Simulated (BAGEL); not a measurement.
# SiBr2 (SMILES Br[Si]Br): B3LYP/def2-SVPD (density fitting with qzvpp-jkfit)

What is the energy change on altering one bond length of SiBr2 at B3LYP/def2-SVPD (density fitting with qzvpp-jkfit)? 

The results are computed with BAGEL 1.2.2.

1 further run of the same task is left out (set aside as unsound or not needed).

### 1 The molecule

SiBr2: 3 atoms, total charge 0, spin state singlet. As SMILES, `Br[Si]Br`. The coordinates come from a PBE0-D4/def2-TZVP relaxation.

Bond lengths: Br1–Si2 2.249 Å, Si2–Br3 2.249 Å. Angles: Br1–Si2–Br3 101.9°.

### 2 A single-point energy at B3LYP/def2-SVPD (density fitting with qzvpp-jkfit)

calc.json

```json
{ "bagel": [

{
  "title": "molecule",
  "basis": "def2-svpd.json",
  "df_basis": "qzvpp-jkfit",
  "angstrom": "true",
  "geometry": [
    { "atom": "Br", "xyz": [    0.975100,    1.342100,    0.670900 ] },
    { "atom": "Si", "xyz": [   -0.770000,    0.385700,   -0.376400 ] },
    { "atom": "Br", "xyz": [   -0.216000,   -1.792600,   -0.307800 ] }
  ]
},
{ "title": "ks", "xc_func": "b3lyp" },
{ "title": "print", "file": "orbitals.molden", "orbitals": "true" }

]}
```

The basis set def2-SVPD is read from a file made from the Basis Set Exchange's data (not shown).

On the command line:

```console
$ BAGEL_NUM_THREADS=1 BAGEL calc.json > calc.out
```

The log of the run:

```text
* using 1 threads per process

  ===============================================================
  ===============================================================

  *** Geometry ***

  { "atom" : "Br", "xyz" : [      1.842672,      2.536201,      1.267817 ] },
  { "atom" : "Si", "xyz" : [     -1.455089,      0.728867,     -0.711293 ] },
  { "atom" : "Br", "xyz" : [     -0.408181,     -3.387523,     -0.581658 ] },

  Number of auxiliary basis functions:      660

  Since a DF basis is specified, we compute 2- and 3-index integrals:
    o Being stored without compression. Storage requirement is 0.059 GB

  Number of basis functions:      106
  Number of electrons      :       84

    * METHOD: MOLECULE                             0.48

  *** Kohn-Sham DFT ***

    * Removing 4172 points whose weight is below 1.00e-10
    * Grid points: 40546

  === Nuclear Repulsion ===
   416.1857779811

       - DIIS with orbital gradients will be used.

  === KS iteration (b3lyp / def2-svpd.json) ===
      0      -5346.32776532          0.14133233           0.43
      1      -5142.92868888          0.35107980           0.41
      2      -5256.18914143          0.15725993           0.41
      3      -5309.22403945          0.29942216           0.41
      4      -5401.22707231          0.14591565           0.41
      5      -5434.59846913          0.05693469           0.41
      6      -5431.50572931          0.06020094           0.41
      7      -5435.84373375          0.03879537           0.41
      8      -5434.31610436          0.04512641           0.43
      9      -5437.15196731          0.00856455           0.41
     10      -5437.21575881          0.00361201           0.41
     11      -5437.22929009          0.00051233           0.43
     12      -5437.22944794          0.00030598           0.43
     13      -5437.22955195          0.00008986           0.41
     14      -5437.22955864          0.00002470           0.41
     15      -5437.22955909          0.00000337           0.41
     16      -5437.22955909          0.00000401           0.41
     17      -5437.22955910          0.00000020           0.41
     18      -5437.22955910          0.00000009           0.41
     19      -5437.22955910          0.00000003           0.41
     20      -5437.22955910          0.00000001           0.41
    * SCF iteration converged.

    * Permanent dipole moment:
           (    0.291248,    -0.154636,     0.141375) a.u.

    * METHOD: KS                                   8.90

    * METHOD: PRINT                                0.03

  ===============================================================
```

Wall time 9.6 s (1 thread of Arm Neoverse V1, shared host); peak memory 0.34 GiB.

### 3 The distorted shape

input.json

```json
{ "bagel": [

{
  "title": "molecule",
  "basis": "def2-svpd.json",
  "df_basis": "qzvpp-jkfit",
  "angstrom": "true",
  "geometry": [
    { "atom": "Br", "xyz": [       0.310305,       3.956040,       0.588581 ] },
    { "atom": "Si", "xyz": [      -1.434795,       2.999640,      -0.458719 ] },
    { "atom": "Br", "xyz": [      -0.216000,      -1.792600,      -0.307800 ] }
  ]
},

{ "title": "ks", "xc_func": "b3lyp" },

{ "title": "print", "file": "orbitals.molden", "orbitals": "true" }

]}
```

The basis set def2-SVPD is read from a file made from the Basis Set Exchange's data (not shown).

On the command line:

```console
$ BAGEL_NUM_THREADS=1 BAGEL input.json > input.out
```

The log of the run:

```text
* using 1 threads per process

  ===============================================================
  ===============================================================

  *** Geometry ***

  { "atom" : "Br", "xyz" : [      0.586391,      7.475832,      1.112257 ] },
  { "atom" : "Si", "xyz" : [     -2.711370,      5.668498,     -0.866853 ] },
  { "atom" : "Br", "xyz" : [     -0.408181,     -3.387523,     -0.581658 ] },

  Number of auxiliary basis functions:      660

  Since a DF basis is specified, we compute 2- and 3-index integrals:
    o Being stored without compression. Storage requirement is 0.059 GB

  Number of basis functions:      106
  Number of electrons      :       84

    * METHOD: MOLECULE                             0.51

  *** Kohn-Sham DFT ***

    * Removing 2852 points whose weight is below 1.00e-10
    * Grid points: 41866

  === Nuclear Repulsion ===
   278.6855586425

       - DIIS with orbital gradients will be used.

  === KS iteration (b3lyp / def2-svpd.json) ===
      0      -5346.13438881          0.13657384           0.53
      1      -5034.62466955          0.43056310           0.52
      2      -5212.40323026          0.12456994           0.53
      3      -4992.56418329          0.15631270           0.53
      4      -5393.09950151          0.13238055           0.53
      5      -5395.37789749          0.09205019           0.53
      6      -5425.77059399          0.09199082           0.54
      7      -5436.27468654          0.03620582           0.52
      8      -5427.35808755          0.05471992           0.52
      9      -5436.66510986          0.01709161           0.52
     10      -5436.75352082          0.01893307           0.53
     11      -5433.98632944          0.02147688           0.54
     12      -5436.94600745          0.00761107           0.53
     13      -5437.04845128          0.00344479           0.54
     14      -5434.09988497          0.01939520           0.54
     15      -5435.51491213          0.03171469           0.54
     16      -5434.09418612          0.01973465           0.54
     17      -5435.14110580          0.03291972           0.54
     18      -5437.06975211          0.00280476           0.53
     19      -5435.55749390          0.03258141           0.51
     20      -5435.33811362          0.03321949           0.50
     21      -5435.95109333          0.03103868           0.49
     22      -5434.38797067          0.02699291           0.49
     23      -5434.49018062          0.02855839           0.52
     24      -5412.17713486          0.06919880           0.53
     25      -5434.00066183          0.02864775           0.54
     26      -5436.85575701          0.00917562           0.54
     27      -5436.97990212          0.00697300           0.54
     28      -5437.06111783          0.00273641           0.54
     29      -5433.95807123          0.02116211           0.54
     30      -5435.04224636          0.03276353           0.53
     31      -5434.73843401          0.03126510           0.52
     32      -5434.63450995          0.03029992           0.50
     33      -5435.24256514          0.03291364           0.50
     34      -5411.59662652          0.07115059           0.50
     35      -5434.43099857          0.03039627           0.51
     36      -5436.93348628          0.00881712           0.52
     37      -5434.33388044          0.02485026           0.53
     38      -5437.02287789          0.00572256           0.53
     39      -5435.31543733          0.03266792           0.54
     40      -5434.28522672          0.02468569           0.53
     41      -5434.29723260          0.02529302           0.53
     42      -5437.06662259          0.00396213           0.52
     43      -5434.51209457          0.02876745           0.52
     44      -5434.93894850          0.03242560           0.51
     45      -5437.05867155          0.00549561           0.50
     46      -5436.97784505          0.01042513           0.51
     47      -5437.07429037          0.00445558           0.51
     48      -5437.09493191          0.00177799           0.51
     49      -5437.10104766          0.00068187           0.53
     50      -5437.10168813          0.00026520           0.53
     51      -5437.10184305          0.00004505           0.53
     52      -5437.10185853          0.00002640           0.53
     53      -5437.10187611          0.00003125           0.53
     54      -5437.10188603          0.00003613           0.52
     55      -5437.10189428          0.00002212           0.51
     56      -5437.10189506          0.00000592           0.51
     57      -5437.10189525          0.00000236           0.52
     58      -5437.10189531          0.00000072           0.53
     59      -5437.10189533          0.00000041           0.54
     60      -5437.10189534          0.00000027           0.54
     61      -5437.10189534          0.00000028           0.53
     62      -5437.10189534          0.00000043           0.53
     63      -5437.10189534          0.00000023           0.53
     64      -5437.10189534          0.00000005           0.52
     65      -5437.10189534          0.00000004           0.52
     66      -5437.10189534          0.00000003           0.52
     67      -5437.10189534          0.00000001           0.51
     68      -5437.10189534          0.00000001           0.51
    * SCF iteration converged.

    * Permanent dipole moment:
           (    0.929909,    -4.406964,     0.035335) a.u.

    * METHOD: KS                                  36.31

    * METHOD: PRINT                                0.03

  ===============================================================
```

It took 37 s on 1 thread of Arm Neoverse V1, shared host; peak memory 0.35 GiB.

### 4 Results

Level: B3LYP/def2-SVPD (density fitting with qzvpp-jkfit).

| quantity | value |
| --- | --- |
| first shape: total energy | -5437.22956 Eh |
| first shape: dipole moment | 0.91 D |
| first shape: HOMO energy | -7.42 eV |
| first shape: LUMO energy | -3.30 eV |
| first shape: HOMO–LUMO gap | 4.12 eV |
| distorted shape: total energy | -5437.10190 Eh |
| distorted shape: dipole moment | 11.45 D |
| distorted shape: HOMO energy | -6.00 eV |
| distorted shape: LUMO energy | -5.25 eV |
| distorted shape: HOMO–LUMO gap | 0.76 eV |
| energy change with the Si2–Br3 bond stretched from 2.249 to 4.947 Å | 3.474 eV |

**Reading.** One bond (distorted shape) is far stretched, which a spin-restricted single reference describes badly; a broken-symmetry solution may lie lower. With the Si2–Br3 bond stretched from 2.249 to 4.947 Å the energy rises by 3.47 eV (335 kJ/mol). The first shape isn't relaxed at this level, so the change isn't measured from a minimum. A restricted reference can't describe the breaking bond well at this length.
